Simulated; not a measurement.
# SiIr3Ru: what a guessed cell relaxes into, part 3 of 3

The task: take a trial cell of SiIr3Ru to zero force and stress.

DFT PBE, scalar-relativistic, plane waves, PAW. Earlier steps stand in the parts before.

## 4. Spin check on a coarse mesh

input.yaml reads:

```yaml
crystal:
  lattice:
    - [3.8046309792, 0.0, 0.0]
    - [0.0, 3.8046309792, 0.0]
    - [0.0, 0.0, 5.7846780758]
  atoms:
    - { symbol: Si, position: [0.0, 0.0, 0.5115909621] }
    - { symbol: Ru, position: [0.5, 0.5, 0.0988590606], spin: 1.0 }
    - { symbol: Ir, position: [0.5, 0.0, 0.7856496328], spin: 1.0 }
    - { symbol: Ir, position: [0.0, 0.5, 0.7856496328], spin: 1.0 }
    - { symbol: Ir, position: [0.0, 0.0, 0.1146301016], spin: 1.0 }
basis:
  ecutwfc: 420
kpoints:
  mp_grid: { grid: [4, 4, 4] }
hamiltonian:
  xc: pbe
scf:
  occupations: { method: gaussian, width: 0.1 }
  lower_state_search: "off"
output:
  forces: true
  stress: true
  eigenvalues: true
  populations: true
magnetization:
  spin_polarized: true
```

Started as:

```sh
dft run input.yaml --threads 1 --pin off --max-ram 2560MiB --backend cpu --events-out ev --progress --plain --runs-dir out
```

Standard output (excerpt; [...] marks lines left out):

```text
[...]
SCF converged after 20 iterations
Magnetization: 0.0001 μB (35.5001 up, 35.4999 down)
Absolute magnetization: 0.0001 μB (∫|ρ↑−ρ↓|, with the PAW one-centre terms)
Spin contamination: 0.0000 ħ² per cell (⟨S²⟩ above its minimum at these occupations)
[...]
        0.000000       0.086941       0.000000
       -0.000000       0.000000      -0.212557
  P = ⅓ Tr σ = -0.0129 GPa (-0.129 kbar)
--- Band table (eV; the first three rows and the last of 36) ---
[...]
--- Löwdin populations: 5 sites ---
  site symbol       q [e]    m [muB]
     0     Si      4.1804     0.0000
     1     Ru     15.9565     0.0001
     2     Ir     16.7180     0.0000
     3     Ir     16.7180     0.0000
     4     Ir     16.7821     0.0000
  spilling = 0.009084 (of n_electrons = 71.000000)
```

Run time: 29 s. Hardware: 1 thread of Arm Neoverse V2, shared host; peak memory 0.37 GiB.

Site by site:

| atom | Löwdin electrons |
| --- | --- |
| Si1 | 4.18 |
| Ru2 | 15.96 |
| Ir3 | 16.72 |
| Ir4 | 16.72 |
| Ir5 | 16.78 |

The Löwdin counts miss 0.64 of the 71 electrons, which the atomic orbitals do not span, so they are no charges.

The same cell is solved with trial moments on Ir and Ru. The largest site moment that stays is 0.00 μB and the cell's total 0.00 μB. The workflow keeps spin only above 0.25 μB on a site, so the next run goes without spin.

## 5. Relaxation on the finer mesh

The end of the coarse run is made exact in the group found at a tolerance of 0.06 Å and reduced to its primitive cell.

input.yaml reads:

```yaml
crystal:
  lattice:
    - [3.8046309792, 0.0, 0.0]
    - [0.0, 3.8046309792, 0.0]
    - [0.0, 0.0, 5.7846780758]
  atoms:
    - { symbol: Si, position: [0.0, 0.0, 0.5115909621] }
    - { symbol: Ru, position: [0.5, 0.5, 0.0988590606] }
    - { symbol: Ir, position: [0.5, 0.0, 0.7856496328] }
    - { symbol: Ir, position: [0.0, 0.5, 0.7856496328] }
    - { symbol: Ir, position: [0.0, 0.0, 0.1146301016] }
basis:
  ecutwfc: 420
kpoints:
  mp_grid: { grid: [10, 10, 8] }
hamiltonian:
  xc: pbe
scf:
  occupations: { method: gaussian, width: 0.1 }
output:
  forces: true
  stress: true
  eigenvalues: true
relax:
  adjacent_minimum: "off"
  f_tol: 0.01
  max_steps: 80
  cell: { stress_tol: 0.05 }
```

Started as:

```sh
dft run input.yaml --threads 1 --pin off --max-ram 2560MiB --backend cpu --events-out ev --progress --plain --runs-dir out
```

Standard output (excerpt; [...] marks lines left out):

```text
Warning: RAYON_NUM_THREADS=1 ignored (pool sized by the plan → 1); use --threads N
[...]
[... 5 set-up lines as earlier in the session ...]
[...]
Crystal: 5 atoms, lattice volume = 83.734 Å³
[...]
  cell:  # Å, volume = 83.6865 Å³
    - [3.8037207276442646, 0.0, 1.3399078173776175e-33]
    - [0.0, 3.8037207276442646, 0.0]
    - [2.0372370979345604e-33, 0.0, 5.7841310967923505]
  atoms:
    - { symbol: Si, position: [2.0754477412282503e-34, 0.0, 0.5115263429005208] }
    - { symbol: Ru, position: [0.5, 0.5, 0.09888550274720852] }
    - { symbol: Ir, position: [0.5, 0.0, 0.7857126778173031] }
    - { symbol: Ir, position: [5.062067661532371e-36, 0.5, 0.7857126778173031] }
    - { symbol: Ir, position: [-1.4679996218443722e-34, 0.0, 0.11454218861766437] }
```

Run time: 2.7 min. Hardware: 1 thread of Arm Neoverse V2, shared host; peak memory 0.54 GiB.

Step by step:

| step | energy from step 1 (eV/cell) | largest force component (eV/Å) | pressure (GPa) | volume (Å³) |
| --- | --- | --- | --- | --- |
| 1 | 0.0000 | 0.0151 | -0.14 | 83.73 |
| 2 | 0.0000 | 0.0182 | 0.19 | 83.62 |
| 3 | 0.0000 | 0.0020 | 0.00 | 83.69 |
| 4 | 0.0000 | 0.0020 | 0.00 | 83.69 |

Step 1 is the start. Step 4 repeats the geometry before it on a plane-wave basis chosen anew for that cell, so its energy need not be comparable with the rows above. Step 2 was tried and not accepted.

|  | before | after | change |
| --- | --- | --- | --- |
| a (Å) | 3.805 | 3.804 | 0.0 % |
| b (Å) | 3.805 | 3.804 | 0.0 % |
| c (Å) | 5.785 | 5.784 | 0.0 % |
| volume (Å³/atom) | 16.75 | 16.74 | -0.1 % |
| shortest distance (Å) | 2.296 | 2.296 | 0.0 % |
| space group (0.01 Å) | P4mm | P4mm | same |

The run keeps the 8 symmetry operations of the start, so it could not have lowered the symmetry.

## 6. Summary of results

This closing draws on all 3 parts. Changes of volume or cell count from the first structure of part 1.

| quantity | value |
| --- | --- |
| symmetry at the end (tolerance 0.05 Å) | space group P4mm (No. 99) |
| conventional cell | a = 3.804 Å, b = 3.804 Å, c = 5.784 Å, α = 90.00°, β = 90.00°, γ = 90.00° |
| volume | 16.74 Å³/atom |
| energy over the elements | +0.12 eV/atom |
| gap on the mesh | none (metal) |

**Reading.** The space group P4mm (No. 99) is kept, and the volume per atom grows by 57.6 % from the first guess. The formation energy is positive, so the separate elements lie lower. No finished test with a distortion of lower symmetry is shown, so the end may be a saddle point. The runs treat Ir without spin-orbit coupling. Where forces pass 15 eV/Å atoms stand far too close, the PAW spheres overlap strongly and those numbers are rough. Other magnetic orders were not searched.
